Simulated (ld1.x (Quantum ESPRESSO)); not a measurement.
# Fr: generating and testing a TM potential

Task: generate the file, and judge it by its errors in other configurations, its logarithmic derivatives, its ghosts and its cutoff.

Method: ld1.x (Quantum ESPRESSO) 7.5, LDA (PW92), scalar-relativistic.

## Step 1: The atom and the settings

Typed settings, in words:

```json
{
 "element": "francium (Fr, Z = 87)",
 "type": "norm-conserving Troullier–Martins (Kleinman–Bylander form)",
 "frozen core": "[Rn]",
 "valence charge": "1",
 "reference configuration": "6d0 7s0 7p1",
 "partial waves": "7p (bound): rc 3.90 bohr; 6d (bound, empty): rc 4.20 bohr; 7s (bound, empty): rc 3.90 bohr",
 "local potential": "the s channel",
 "core correction": "not asked for"
}
```

The outer shells as boxes (Hund's rule for the drawing; the calculation is spin-unpolarised):

```
[Rn] core
6d [  ][  ][  ][  ][  ]
7s [  ]
7p [↑ ][  ][  ]
```

The nodes and maxima of the atom's own shells, from an earlier all-electron run, set the scale for the radii.

All-electron outer shells of the reference configuration (LDA (PW92), scalar-relativistic, ld1.x):

| shell | level (eV) | outermost node (bohr) | outermost maximum (bohr) |
| --- | --- | --- | --- |
| 6s | -30.19 | 0.88 | 1.58 |
| 6p | -13.78 | 1.01 | 1.93 |
| 7s | -3.10 | 2.11 | 4.36 |
| 7p | -1.30 | 2.77 | 6.83 |
| 6d | -1.12 | 1.28 | 3.61 |

## Step 2: The generation run

Fr.in reads:

```
 &input
   title='Fr', zed=87., rel=1, dft='PW', iswitch=3,
   config='[Rn] 6d0 7s0 7p1',
   nld=3, rlderiv=4.55, eminld=-2.0, emaxld=5.0, deld=0.02
 /
 &inputp
   pseudotype=2, tm=.true., lloc=0,
   nlcc=.false.,
   file_pseudopw='Fr.UPF', file_wfcaegen='ae.wfc', file_wfcncgen='nc.wfc', file_beta='beta', file_chi='chi'
 /
3
7P  2  1   1.00   0.00  3.90  3.90  0.0
6D  3  2   0.00   0.00  4.20  4.20  0.0
7S  1  0   0.00   0.00  3.90  3.90  0.0
 &test
   configts(1)='6d0 7s0 7p1'
 /
```

Command:

```sh
$ ld1.x < Fr.in > Fr.out
```

Output in Fr.out (without the banner and most projector matrices):

```text
     Program LD1 v.7.5
     --------------------------- All-electron run ----------------------------

     Fr
     scalar relativistic calculation

     atomic number is 87.00
     dft =PW   lsd =0 sic =0 latt =0  beta=0.20 tr2=1.0E-14
     Exchange-correlation= PW
                           (   1   4   0   0   0   0   0)
     mesh =1287 r(mesh) = 100.39294 a.u. xmin = -7.00 dx = 0.01250
     1 Ry =  13.60569312 eV, c = 137.03599908

     n l     nl                  e(Ry)          e(Ha)          e(eV)
     1 0     1S 1( 2.00)     -7448.6923     -3724.3461   -101344.6211
     2 0     2S 1( 2.00)     -1362.8262      -681.4131    -18542.1945
     2 1     2P 1( 6.00)     -1151.9602      -575.9801    -15673.2170
     3 0     3S 1( 2.00)      -336.2251      -168.1126     -4574.5762
     3 1     3P 1( 6.00)      -276.8321      -138.4161     -3766.4932
     4 0     4S 1( 2.00)       -81.3666       -40.6833     -1107.0492
     4 1     4P 1( 6.00)       -61.9318       -30.9659      -842.6249
     3 2     3D 1(10.00)      -220.8930      -110.4465     -3005.4029
     5 0     5S 1( 2.00)       -16.4218        -8.2109      -223.4296
     5 1     5P 1( 6.00)       -10.6623        -5.3311      -145.0677
     4 2     4D 1(10.00)       -40.9134       -20.4567      -556.6550
     6 0     6S 1( 2.00)        -2.2190        -1.1095       -30.1906
     5 2     5D 1(10.00)        -4.3512        -2.1756       -59.2015
     4 3     4F 1(14.00)       -18.0805        -9.0402      -245.9973
     6 1     6P 1( 6.00)        -1.0127        -0.5064       -13.7787
     6 2     6D 1( 0.00)        -0.0825        -0.0412        -1.1223
     7 0     7S 1( 0.00)        -0.2281        -0.1141        -3.1037
     7 1     7P 1( 1.00)        -0.0956        -0.0478        -1.3003

     final scf error:  4.6E-15 reached in  25 iterations

     Etot =  -48492.056759 Ry,  -24246.028379 Ha, -659768.043162 eV

     Ekin =   55861.937252 Ry,   27930.968626 Ha,  760040.375513 eV
     Encl = -121862.964003 Ry,  -60931.482001 Ha,-1658030.091280 eV
     Eh   =   18339.777530 Ry,    9169.888765 Ha,  249525.385021 eV
     Exc  =    -830.807539 Ry,    -415.403769 Ha,  -11303.712416 eV

     normalization and overlap integrals

     s(1S/1S) =  1.000000  <r> =   0.0148  <r2> =    0.0003  r(max) =   0.0090
     s(2S/2S) =  1.000000  <r> =   0.0622  <r2> =    0.0046  r(max) =   0.0528
     s(2P/2P) =  1.000000  <r> =   0.0572  <r2> =    0.0040  r(max) =   0.0443
     s(3S/3S) =  1.000000  <r> =   0.1605  <r2> =    0.0295  r(max) =   0.1491
     s(3P/3P) =  1.000000  <r> =   0.1636  <r2> =    0.0311  r(max) =   0.1491
     s(4S/4S) =  1.000000  <r> =   0.3503  <r2> =    0.1384  r(max) =   0.3317
     s(4P/4P) =  1.000000  <r> =   0.3754  <r2> =    0.1600  r(max) =   0.3531
     s(3D/3D) =  1.000000  <r> =   0.1484  <r2> =    0.0258  r(max) =   0.1220
     s(5S/5S) =  1.000000  <r> =   0.7491  <r2> =    0.6277  r(max) =   0.7023
     s(5P/5P) =  1.000000  <r> =   0.8473  <r2> =    0.8070  r(max) =   0.7859
     s(4D/4D) =  1.000000  <r> =   0.3916  <r2> =    0.1766  r(max) =   0.3576
     s(6S/6S) =  1.000000  <r> =   1.7562  <r2> =    3.4592  r(max) =   1.5826
     s(5D/5D) =  1.000000  <r> =   1.0347  <r2> =    1.2229  r(max) =   0.9131
     s(4F/4F) =  1.000000  <r> =   0.3972  <r2> =    0.1864  r(max) =   0.3156
     s(6P/6P) =  1.000000  <r> =   2.2442  <r2> =    5.7128  r(max) =   1.9330
     s(6D/6D) =  1.000000  <r> =   5.6269  <r2> =   39.3221  r(max) =   3.6114
     s(7S/7S) =  1.000000  <r> =   5.2312  <r2> =   31.1948  r(max) =   4.3562
     s(7P/7P) =  1.000000  <r> =   7.8709  <r2> =   69.9841  r(max) =   6.8318

     ------------------------ End of All-electron run ------------------------

     --------------------- Generating NC pseudopotential ---------------------

      Generating local pot.: lloc=0, matching radius rcloc =   3.9000

      Wfc   7P  rcut= 3.893  Using Troullier-Martins method

      Wfc   6D  rcut= 4.196  Using Troullier-Martins method

     ------------------- End of pseudopotential generation -------------------

     [... the all-electron block is printed once more ...]


     Computing logarithmic derivative in   4.55107
     Computing logarithmic derivative in   4.55107
     Computing the partial wave expansion
       no projector for channel:   0
     R is outside the sphere for l=    1 j= 0.00
     R is outside the sphere for l=    2 j= 0.00

     ---------------------- Testing the pseudopotential ----------------------

     Fr
     scalar relativistic calculation

     atomic number is 87.00   valence charge is  1.00
     dft =PW   lsd =0 sic =0 latt =0  beta=0.20 tr2=1.0E-14
     mesh =1287 r(mesh) = 100.39294 xmin = -7.00 dx = 0.01250

     n l     nl             e AE (Ry)        e PS (Ry)    De AE-PS (Ry)
     3 2     6D   1( 0.00)       -0.08249       -0.08249       -0.00000
     1 0     7S   1( 0.00)       -0.22812       -0.22812        0.00000
     2 1     7P   1( 1.00)       -0.09557       -0.09557       -0.00000

     eps = 1.7E-15  iter =  3

     Etot =  -48492.056759 Ry,  -24246.028379 Ha, -659768.043162 eV
     Etotps =    -0.175952 Ry,      -0.087976 Ha,      -2.393946 eV

     Ekin =       0.160169 Ry,       0.080084 Ha,       2.179204 eV
     Encl =      -0.270513 Ry,      -0.135257 Ha,      -3.680519 eV
     Ehrt =       0.114650 Ry,       0.057325 Ha,       1.559893 eV
     Ecxc =      -0.114271 Ry,      -0.057135 Ha,      -1.554730 eV
     Epseu=      -0.065987 Ry,      -0.032993 Ha,      -0.897793 eV

     ---------------------- End of pseudopotential test ----------------------
```

Wall time 1.7 s (1 thread of Neoverse-V2, shared host). (Generation and the later configuration tests together.)

All-electron and pseudo partial waves u(r) = r·R(r), from the program's wave files:

| r (bohr) | 7p AE | 7p PS | 7s AE | 7s PS |
| --- | --- | --- | --- | --- |
| 0.210 | -0.0247 | 0.0122 | -0.0534 | 0.0096 |
| 0.420 | -0.0041 | 0.0442 | 0.0331 | 0.0196 |
| 0.630 | 0.0880 | 0.0846 | 0.1413 | 0.0304 |
| 0.840 | 0.0579 | 0.1191 | 0.0155 | 0.0426 |
| 1.050 | -0.0240 | 0.1371 | -0.1389 | 0.0567 |
| 1.260 | -0.0976 | 0.1364 | -0.2226 | 0.0732 |
| 1.470 | -0.1426 | 0.1220 | -0.2283 | 0.0928 |
| 1.680 | -0.1582 | 0.1022 | -0.1783 | 0.1161 |
| 1.890 | -0.1505 | 0.0837 | -0.0968 | 0.1436 |
| 2.100 | -0.1263 | 0.0700 | -0.0025 | 0.1758 |
| 2.310 | -0.0915 | 0.0621 | 0.0925 | 0.2126 |
| 2.520 | -0.0508 | 0.0604 | 0.1809 | 0.2534 |
| 2.730 | -0.0074 | 0.0650 | 0.2587 | 0.2970 |
| 2.940 | 0.0364 | 0.0767 | 0.3243 | 0.3412 |
| 3.150 | 0.0790 | 0.0965 | 0.3775 | 0.3833 |
| 3.360 | 0.1194 | 0.1244 | 0.4189 | 0.4202 |
| 3.570 | 0.1570 | 0.1576 | 0.4496 | 0.4497 |
| 3.780 | 0.1915 | 0.1915 | 0.4709 | 0.4709 |
| 3.990 | 0.2229 | 0.2229 | 0.4842 | 0.4842 |
| 4.200 | 0.2510 | 0.2510 | 0.4908 | 0.4908 |
| 4.410 | 0.2762 | 0.2762 | 0.4919 | 0.4919 |
| 4.620 | 0.2985 | 0.2985 | 0.4885 | 0.4885 |
| 4.830 | 0.3181 | 0.3181 | 0.4815 | 0.4815 |
| 5.040 | 0.3352 | 0.3352 | 0.4717 | 0.4717 |
| 5.250 | 0.3499 | 0.3499 | 0.4597 | 0.4597 |
| 5.460 | 0.3623 | 0.3623 | 0.4459 | 0.4459 |

## Step 3: Configuration tests

Fr.test.in reads:

```
 &input
   title='Fr', zed=87., rel=1, dft='PW', iswitch=2,
   config='[Rn] 6d0 7s0 7p1'
 /
 &test
   file_pseudo='Fr.UPF', nconf=7,
   configts(1)='6d0 7s0 7p1',
   configts(2)='6d0 7s1 7p0',
   configts(3)='6d0 7s0.5 7p0',
   configts(4)='6d1 7s0 7p0',
   configts(5)='6d0.5 7s0.5 7p0',
   configts(6)='6d0 7s0 7p1', lsdts(6)=1,
   configts(7)='6d0 7s1 7p0', lsdts(7)=1
 /
```

Command:

```sh
$ ld1.x < Fr.test.in > Fr.test.out
```

Fr.test.out, the pseudopotential blocks, each with the warnings that came before it:

```text
     ---------------------- Testing the pseudopotential ----------------------

     Fr
     scalar relativistic calculation

     atomic number is 87.00   valence charge is  1.00
     dft =PW   lsd =0 sic =0 latt =0  beta=0.20 tr2=1.0E-14
     mesh =1287 r(mesh) = 100.39294 xmin = -7.00 dx = 0.01250

     n l     nl             e AE (Ry)        e PS (Ry)    De AE-PS (Ry)
     3 2     6D   1( 0.00)       -0.08249       -0.08249       -0.00000
     1 0     7S   1( 0.00)       -0.22812       -0.22812        0.00000
     2 1     7P   1( 1.00)       -0.09557       -0.09557       -0.00000

     eps = 1.7E-15  iter =  3

     Etot =  -48492.056758 Ry,  -24246.028379 Ha, -659768.043159 eV
     Etotps =    -0.175952 Ry,      -0.087976 Ha,      -2.393946 eV

     Ekin =       0.160169 Ry,       0.080084 Ha,       2.179204 eV
     Encl =      -0.270513 Ry,      -0.135257 Ha,      -3.680519 eV
     Ehrt =       0.114650 Ry,       0.057325 Ha,       1.559893 eV
     Ecxc =      -0.114271 Ry,      -0.057135 Ha,      -1.554730 eV
     Epseu=      -0.065987 Ry,      -0.032993 Ha,      -0.897793 eV

     ---------------------- End of pseudopotential test ----------------------

     ---------------------- Testing the pseudopotential ----------------------

     Fr
     scalar relativistic calculation

     atomic number is 87.00   valence charge is  1.00
     dft =PW   lsd =0 sic =0 latt =0  beta=0.20 tr2=1.0E-14
     mesh =1287 r(mesh) = 100.39294 xmin = -7.00 dx = 0.01250

     n l     nl             e AE (Ry)        e PS (Ry)    De AE-PS (Ry)
     3 2     6D   1( 0.00)       -0.02290       -0.02977        0.00687  !
     1 0     7S   1( 1.00)       -0.17153       -0.19314        0.02161  !
     2 1     7P   1( 0.00)       -0.04785       -0.03923       -0.00861  !

     eps = 4.5E-16  iter =  8

     Etot =  -48492.183785 Ry,  -24246.091892 Ha, -659769.771441 eV
     Etotps =    -0.322252 Ry,      -0.161126 Ha,      -4.384468 eV
     dEtot_ae =      -0.127026 Ry
     dEtot_ps =      -0.146301 Ry,   Delta E=       0.019274 Ry

     Ekin =       0.115975 Ry,       0.057987 Ha,       1.577920 eV
     Encl =      -0.447365 Ry,      -0.223682 Ha,      -6.086708 eV
     Ehrt =       0.180256 Ry,       0.090128 Ha,       2.452512 eV
     Ecxc =      -0.171119 Ry,      -0.085559 Ha,      -2.328191 eV

     ---------------------- End of pseudopotential test ----------------------

     ---------------------- Testing the pseudopotential ----------------------

     Fr
     scalar relativistic calculation

     atomic number is 87.00   valence charge is  1.00
     dft =PW   lsd =0 sic =0 latt =0  beta=0.20 tr2=1.0E-14
     mesh =1287 r(mesh) = 100.39294 xmin = -7.00 dx = 0.01250

     n l     nl             e AE (Ry)        e PS (Ry)    De AE-PS (Ry)
     3 2     6D   1( 0.00)       -0.15713       -0.18923        0.03210  !
     1 0     7S   1( 0.50)       -0.30806       -0.33078        0.02272  !
     2 1     7P   1( 0.00)       -0.15145       -0.14630       -0.00515  !

     eps = 1.0E-15  iter =  7

     Etot =  -48492.064265 Ry,  -24246.032133 Ha, -659768.145297 eV
     Etotps =    -0.190986 Ry,      -0.095493 Ha,      -2.598497 eV
     dEtot_ae =      -0.007507 Ry
     dEtot_ps =      -0.015034 Ry,   Delta E=       0.007527 Ry

     Ekin =       0.065496 Ry,       0.032748 Ha,       0.891124 eV
     Encl =      -0.230813 Ry,      -0.115407 Ha,      -3.140377 eV
     Ehrt =       0.047476 Ry,       0.023738 Ha,       0.645945 eV
     Ecxc =      -0.073145 Ry,      -0.036572 Ha,      -0.995188 eV

     ---------------------- End of pseudopotential test ----------------------

     ---------------------- Testing the pseudopotential ----------------------

     Fr
     scalar relativistic calculation

     atomic number is 87.00   valence charge is  1.00
     dft =PW   lsd =0 sic =0 latt =0  beta=0.20 tr2=1.0E-14
     mesh =1287 r(mesh) = 100.39294 xmin = -7.00 dx = 0.01250

     n l     nl             e AE (Ry)        e PS (Ry)    De AE-PS (Ry)
     3 2     6D   1( 1.00)       -0.04814       -0.05114        0.00300
     1 0     7S   1( 0.00)       -0.19331       -0.18897       -0.00434
     2 1     7P   1( 0.00)       -0.07209       -0.04646       -0.02563  !

     eps = 2.5E-15  iter = 19

     Etot =  -48492.037404 Ry,  -24246.018702 Ha, -659767.779821 eV
     Etotps =    -0.180493 Ry,      -0.090246 Ha,      -2.455728 eV
     dEtot_ae =       0.019355 Ry
     dEtot_ps =      -0.004541 Ry,   Delta E=       0.023896 Ry

     Ekin =       0.561776 Ry,       0.280888 Ha,       7.643349 eV
     Encl =      -0.379019 Ry,      -0.189509 Ha,      -5.156813 eV
     Ehrt =       0.179097 Ry,       0.089548 Ha,       2.436733 eV
     Ecxc =      -0.166320 Ry,      -0.083160 Ha,      -2.262894 eV
     Epseu=      -0.376027 Ry,      -0.188013 Ha,      -5.116103 eV

     ---------------------- End of pseudopotential test ----------------------

     BEWARE! Errors in PS-KS equations
     ---------------------- Testing the pseudopotential ----------------------

     Fr
     scalar relativistic calculation

     atomic number is 87.00   valence charge is  1.00
     dft =PW   lsd =0 sic =0 latt =0  beta=0.20 tr2=1.0E-14
     mesh =1287 r(mesh) = 100.39294 xmin = -7.00 dx = 0.01250

     n l     nl             e AE (Ry)        e PS (Ry)    De AE-PS (Ry)
     3 2     6D   1( 0.50)       -0.03743       -0.10754        0.07011  !
     1 0     7S   1( 0.50)       -0.18379       -0.00000       -0.18379  !
     2 1     7P   1( 0.00)       -0.06221       -0.08083        0.01862  !

     eps = 5.8E-15  iter = 58

     Etot =  -48492.110203 Ry,  -24246.055102 Ha, -659768.770315 eV
     Etotps =    -0.131930 Ry,      -0.065965 Ha,      -1.794998 eV
     dEtot_ae =      -0.053445 Ry
     dEtot_ps =       0.044022 Ry,   Delta E=      -0.097467 Ry

     Ekin =       0.369188 Ry,       0.184594 Ha,       5.023060 eV
     Encl =      -0.267200 Ry,      -0.133600 Ha,      -3.635446 eV
     Ehrt =       0.112818 Ry,       0.056409 Ha,       1.534970 eV
     Ecxc =      -0.115512 Ry,      -0.057756 Ha,      -1.571621 eV
     Epseu=      -0.231224 Ry,      -0.115612 Ha,      -3.145961 eV

     ---------------------- End of pseudopotential test ----------------------

     ---------------------- Testing the pseudopotential ----------------------

     Fr
     scalar relativistic calculation

     atomic number is 87.00   valence charge is  1.00
     dft =PW   lsd =1 sic =0 latt =0  beta=0.20 tr2=1.0E-14
     mesh =1287 r(mesh) = 100.39294 xmin = -7.00 dx = 0.01250

     n l     nl             e AE (Ry)        e PS (Ry)    De AE-PS (Ry)
     3 2     6D   1( 0.00)       -0.08757       -0.09067        0.00310
     1 0     7S   1( 0.00)       -0.23472       -0.23794        0.00322
     2 1     7P   1( 1.00)       -0.10302       -0.10362        0.00059
     3 2     6D   2( 0.00)       -0.06755       -0.05277       -0.01478  !
     1 0     7S   2( 0.00)       -0.21160       -0.19450       -0.01710  !
     2 1     7P   2( 0.00)       -0.07662       -0.06774       -0.00888  !

     eps = 9.5E-15  iter = 10

     Etot =  -48492.062501 Ry,  -24246.031250 Ha, -659768.121289 eV
     Etotps =    -0.182584 Ry,      -0.091292 Ha,      -2.484182 eV
     dEtot_ae =      -0.005742 Ry
     dEtot_ps =      -0.006632 Ry,   Delta E=       0.000890 Ry

     Ekin =       0.169643 Ry,       0.084822 Ha,       2.308113 eV
     Encl =      -0.276040 Ry,      -0.138020 Ha,      -3.755722 eV
     Ehrt =       0.117764 Ry,       0.058882 Ha,       1.602267 eV
     Ecxc =      -0.124098 Ry,      -0.062049 Ha,      -1.688446 eV
     Epseu=      -0.069853 Ry,      -0.034926 Ha,      -0.950394 eV

     ---------------------- End of pseudopotential test ----------------------

     BEWARE! Errors in PS-KS equations
     ---------------------- Testing the pseudopotential ----------------------

     Fr
     scalar relativistic calculation

     atomic number is 87.00   valence charge is  1.00
     dft =PW   lsd =1 sic =0 latt =0  beta=0.20 tr2=1.0E-14
     mesh =1287 r(mesh) = 100.39294 xmin = -7.00 dx = 0.01250

     n l     nl             e AE (Ry)        e PS (Ry)    De AE-PS (Ry)
     3 2     6D   1( 0.00)       -0.03134       -0.04074        0.00940  !
     1 0     7S   1( 1.00)       -0.18350       -0.00000       -0.18350  !
     2 1     7P   1( 0.00)       -0.05450       -0.04560       -0.00890  !
     3 2     6D   2( 0.00)       -0.00656       -0.00853        0.00197
     1 0     7S   2( 0.00)       -0.14986       -0.07150       -0.07836  !
     2 1     7P   2( 0.00)       -0.03293       -0.03570        0.00277

     eps = 6.5E-15  iter = 26

     Etot =  -48492.191861 Ry,  -24246.095931 Ha, -659769.881324 eV
     Etotps =    -0.041710 Ry,      -0.020855 Ha,      -0.567494 eV
     dEtot_ae =      -0.135103 Ry
     dEtot_ps =       0.134242 Ry,   Delta E=      -0.269344 Ry

     Ekin =       0.125331 Ry,       0.062666 Ha,       1.705220 eV
     Encl =      -0.154558 Ry,      -0.077279 Ha,      -2.102874 eV
     Ehrt =       0.066323 Ry,       0.033161 Ha,       0.902369 eV
     Ecxc =      -0.078806 Ry,      -0.039403 Ha,      -1.072209 eV

     ---------------------- End of pseudopotential test ----------------------
```


The tests as a table, with energies relative to 6d0 7s0 7p1. Spin-polarised rows fill open shells by Hund's rule and count from the unpolarised reference.

```tsv
valence configuration	charge	ΔE all-electron (eV)	error AE − PS (meV)
6d0 7s1 7p0	0	-1.728	+262
6d0 7s0.5 7p0	+0.5	-0.102	+102
6d1 7s0 7p0	0	0.263	+325
6d0 7s0 7p1 (spin-polarised)	0	-0.078	+12
```

## Step 4: Scattering by logarithmic derivatives

Taken from the files of the generation run. The phase is arctan(r·u′/u) with u = r·R, unwrapped, with energies in Ry. A pole is an energy at which the radial function vanishes at the test radius. The pseudo phase is shifted by a multiple of π to meet the all-electron one at the reference energy. Levels narrower than the energy grid can be missing from the poles. The last column is the largest difference on the grid between −1 and +1 Ry.

| channel | radius (bohr) | reference (Ry) | poles AE | poles PS | window around the reference with phases within 0.05 rad (Ry) | largest difference near zero (rad) |
| --- | --- | --- | --- | --- | --- | --- |
| s | 4.55 | -0.23 | 0.56, 3.74 | 0.48, 2.11, 4.50 | below 0.8 | 0.073 |
| p | 4.55 | -0.10 | -0.97, 1.33, 4.79 | -1.98, 0.91, 4.14 | -0.8 to 0.1 | 0.192 |
| d | 4.55 | -0.08 | 0.32, 2.69 | 0.33, 3.27 | below 0.8 | 0.057 |

Phases (rad) along the scan:

| E (Ry) | p AE | p PS | s AE | s PS |
| --- | --- | --- | --- | --- |
| -2.00 | 1.397 | -1.474 | 1.401 | 1.394 |
| -1.52 | 1.356 | -1.732 | 1.362 | 1.358 |
| -1.04 | -0.522 | -1.779 | 1.290 | 1.286 |
| -0.56 | -1.837 | -1.859 | 1.049 | 1.045 |
| -0.08 | -2.131 | -2.131 | -0.969 | -0.974 |
| 0.40 | -4.018 | -4.211 | -1.518 | -1.538 |
| 0.88 | -4.587 | -4.699 | -1.653 | -1.726 |
| 1.36 | -4.718 | -4.872 | -1.792 | -3.395 |
| 1.84 | -4.804 | -5.297 | -2.387 | -4.630 |
| 2.32 | -4.936 | -7.349 | -4.343 | -4.761 |
| 2.80 | -5.681 | -7.687 | -4.587 | -4.931 |
| 3.28 | -7.541 | -7.778 | -4.667 | -7.141 |
| 3.76 | -7.739 | -7.826 | -4.714 | -7.733 |
| 4.24 | -7.807 | -7.861 | -4.754 | -7.824 |
| 4.72 | -7.849 | -7.892 | -4.803 | -7.878 |

## Step 5: Plane-wave convergence, by spherical Bessel functions

This step uses the generator's waves and projectors in a separate script. Basis: spherical Bessel functions vanishing at 20 bohr, q² up to the cutoff; potential fixed at the reference.

All-electron valence levels (Ry): 7p -0.0956, 6d -0.0825, 7s -0.2281. The lowest levels of each channel (Ry) by cutoff; the last column sums, over occupied levels, occupation times the distance from the level at 400 Ry. A positive value at high cutoff is not a bound level.

| cutoff (Ry) | p #1 | p #2 | d #1 | s #1 | f #1 | Σ f·Δε (mRy) |
| --- | --- | --- | --- | --- | --- | --- |
| 8 | -1.1472 | -0.0811 | -0.0824 | -0.2280 | 0.0418 | 14.1 |
| 10 | -1.4431 | -0.0875 | -0.0824 | -0.2281 | 0.0418 | 7.7 |
| 12 | -1.6676 | -0.0910 | -0.0824 | -0.2281 | 0.0418 | 4.2 |
| 15 | -1.9146 | -0.0941 | -0.0824 | -0.2281 | 0.0418 | 1.1 |
| 18 | -1.9890 | -0.0950 | -0.0824 | -0.2281 | 0.0418 | 0.2 |
| 21 | -2.0064 | -0.0952 | -0.0824 | -0.2281 | 0.0418 | 0.0 |
| 25 | -2.0073 | -0.0952 | -0.0824 | -0.2281 | 0.0418 | 0.0 |
| 400 | -2.0089 | -0.0953 | -0.0824 | -0.2281 | 0.0418 | 0.0 |

The sum stays within 10 mRy from 10 Ry and within 1 mRy from 18 Ry. The sum leaves out empty levels, which can need more. Ghost test: ghost state, bound below the all-electron valence or empty levels of the same l: p at -27.3 eV.

## Step 6: Results

| quantity | value |
| --- | --- |
| cutoffs for 10 and 1 mRy, occupied levels | 10 Ry and 18 Ry |
| bound ghosts | p at -27.33 eV |
| largest test error (AE − PS), unpolarised tests | +325 meV, for 6d1 7s0 7p0 (2 tests unsolved) |
| largest phase difference near zero energy, channels read | 0.192 rad |

**Reading.** It has a bound ghost (p), a state that the atom doesn't have, and that rules the file out. The worst unpolarised test, 6d1 7s0 7p0, is off by 325 meV on 0.3 eV; by total energies transferability rates as poor. Of the tests 2 gave no usable energy difference, which is a warning in itself. The potential is soft on the atom at that tolerance: the looser tolerance needs 10 Ry. Near zero energy the largest phase difference among the channels read is 0.19 rad, in the p channel. These are tests on the free atom; a crystal test is still owed.
